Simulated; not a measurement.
# LuSiN2: what a guessed cell relaxes into, part 3 of 3

The task: take a trial cell of LuSiN2 to zero force and stress.

DFT PBE, scalar-relativistic, plane waves, PAW.

### Step 4. Relaxation on the finer mesh

The end of the coarse run is made exact in the group found at a tolerance of 0.06 Å and reduced to its primitive cell.

Input file input.yaml:

```yaml
crystal:
  lattice:
    - [4.2810596531, 0.0, 0.0]
    - [0.0, 4.2810596531, 0.0]
    - [0.0, 0.0, 3.1820112821]
  atoms:
    - { symbol: Lu, position: [0.0, 0.0, 0.0] }
    - { symbol: Si, position: [0.5, 0.5, 0.5] }
    - { symbol: "N", position: [0.5, 0.0, 0.0] }
    - { symbol: "N", position: [0.0, 0.5, 0.0] }
basis:
  ecutwfc: 420
kpoints:
  mp_grid: { grid: [12, 12, 14] }
hamiltonian:
  xc: pbe
scf:
  occupations: { method: gaussian, width: 0.1 }
output:
  forces: true
  stress: true
  eigenvalues: true
relax:
  adjacent_minimum: "off"
  f_tol: 0.01
  max_steps: 80
  cell: { stress_tol: 0.05 }
```

Run with:

```console
$ dft run input.yaml --threads 1 --pin off --max-ram 2560MiB --backend cpu --events-out ev --progress --plain --runs-dir out
```

What it wrote (excerpt; [...] marks lines left out):

```text
Warning: RAYON_NUM_THREADS=1 ignored (pool sized by the plan → 1); use --threads N
[...]
Pseudopotentials: kind: paw
Pseudopotential: Lu, paw, valence charge 25, recommended cutoff 420 eV (normal), Lu.paw
Pseudopotential: Si, paw, valence charge 4, recommended cutoff 420 eV (normal), Si.paw
Pseudopotential: N, paw, valence charge 5, recommended cutoff 420 eV (normal), N.paw
Functional definition: PBE
[...]
Crystal: 4 atoms, lattice volume = 58.318 Å³
[...]
  cell:  # Å, volume = 58.7035 Å³
    - [4.29432554077404, 1.0298454634737343e-34, 0.0]
    - [1.0298454634737343e-34, 4.29432554077404, 0.0]
    - [0.0, 0.0, 3.1832732038381994]
  atoms:
    - { symbol: Lu, position: [2.504171711724767e-36, -9.26708281477093e-38, 0.0] }
    - { symbol: Si, position: [0.5, 0.5, 0.5] }
    - { symbol: N, position: [0.5, -1.5857008371941344e-37, 0.0] }
    - { symbol: N, position: [-4.305418030684686e-36, 0.5, 0.0] }
```

It took 44 s on 1 thread of Intel Xeon 6975P-C (Granite Rapids), shared host; peak memory 0.61 GiB.

The steps of the relaxation:

```
step  E - E(step 1) (eV/cell)  largest force component (eV/Å)  pressure (GPa)  volume (Å³)
   1                   0.0000                          0.0000            0.84        58.32
   2                  -0.0002                          0.0000           -0.07        58.78
   3                  -0.0004                          0.0000            0.00        58.70
   4                  -0.0014                          0.0000            0.03        58.70
```

Step 1 is the start. Step 4 repeats the geometry before it on a plane-wave basis chosen anew for that cell, so its energy need not be comparable with the rows above.

|  | before | after | change |
| --- | --- | --- | --- |
| a (Å) | 4.281 | 4.294 | +0.3 % |
| b (Å) | 4.281 | 4.294 | +0.3 % |
| c (Å) | 3.182 | 3.183 | 0.0 % |
| volume (Å³/atom) | 14.58 | 14.68 | +0.7 % |
| shortest distance (Å) | 2.141 | 2.147 | +0.3 % |
| space group (0.01 Å) | P4/mmm | P4/mmm | same |

The run keeps the 16 symmetry operations of the start, so it could not have lowered the symmetry.

### Step 5. Changed: basis.precision f64, xc lda, mixing.algorithm broyden, mixing.beta 0.9, eigensolver.kind davidson

Input file input.yaml:

```yaml
crystal:
  lattice:
    - [4.2943255408, 0.0, 0.0]
    - [0.0, 4.2943255408, 0.0]
    - [0.0, 0.0, 3.1832732038]
  atoms:
    - { symbol: Lu, position: [0.0, 0.0, 0.0] }
    - { symbol: Si, position: [0.5, 0.5, 0.5] }
    - { symbol: "N", position: [0.5, 0.0, 0.0] }
    - { symbol: "N", position: [0.0, 0.5, 0.0] }
basis:
  ecutwfc: 420
  precision: f64
kpoints:
  mp_grid: { grid: [12, 12, 14] }
hamiltonian:
  xc: lda
scf:
  occupations: { method: gaussian, width: 0.1 }
  mixing: { algorithm: broyden, beta: 0.9 }
  eigensolver: { kind: davidson }
output:
  forces: true
  eigenvalues: true
  stress: true
```

Run with:

```console
$ dft run input.yaml --threads 1 --pin off --max-ram 2560MiB --backend cpu --events-out ev --progress --plain --runs-dir out
```

What it wrote (excerpt; [...] marks lines left out):

```text
Warning: RAYON_NUM_THREADS=1 ignored (pool sized by the plan → 1); use --threads N
[...]
[... 4 set-up lines as earlier in the session ...]
Functional definition: SPW92
[...]
Crystal: 4 atoms, lattice volume = 58.703 Å³
[...]
  atom   1  Lu     0.00000000     0.00000000     0.00000000
  atom   2  Si     0.00000000     0.00000000     0.00000000
  atom   3  N      0.00000000     0.00000000     0.00000000
  atom   4  N      0.00000000    -0.00000000     0.00000000
[...]
--- Stress (GPa, compression-positive) ---
       -8.879801       0.000000       0.000000
        0.000000      -8.879801       0.000000
        0.000000       0.000000      -5.232909
  P = ⅓ Tr σ = -7.6642 GPa (-76.642 kbar)
--- Band table (eV; the first three rows and the last of 224) ---
[... band rows left out ...]
[...]
```

Run time: 16 s. Hardware: 1 thread of Intel Xeon 6975P-C (Granite Rapids), shared host; peak memory 0.52 GiB.

```tsv
run	ending	energy change	pressure (GPa)	gap (eV)	force (eV/Å)	cycles	time
step 4	converged	-	0.0	0.00	0.00	-	44 s
variant	converged	not comparable	-7.7	0.00	0.00	11	16 s
```

A change of functional puts the total energy on another scale; the pressure goes from 0.0 to -7.7 GPa. At this fixed cell a lower pressure means that this functional prefers a smaller volume than the reference.

### Step 6. Results

The summary covers parts 1 to 3. Changes of volume or cell count from the first structure of part 1.

```
                                                              quantity                                                                      value
                                symmetry at the end (tolerance 0.05 Å)                                               space group P4/mmm (No. 123)
                                                     conventional cell  a = 4.294 Å, b = 4.294 Å, c = 3.183 Å, α = 90.00°, β = 90.00°, γ = 90.00°
                                                                volume                                                              14.68 Å³/atom
energy over the elements (uncorrected; H, N, O, F and Cl as molecules)                                                              +0.72 eV/atom
                                                       gap on the mesh                                                               none (metal)
```

The space group P4/mmm (No. 123) is kept, and the volume per atom grows by 4.4 % from the first guess. With a positive formation energy it can't be a ground state. No finished test with a distortion of lower symmetry is shown, so the end may be a saddle point. Spin-orbit coupling is left out for Lu. The final runs have no spin polarisation, so no magnetic state was tried and one may lie lower.
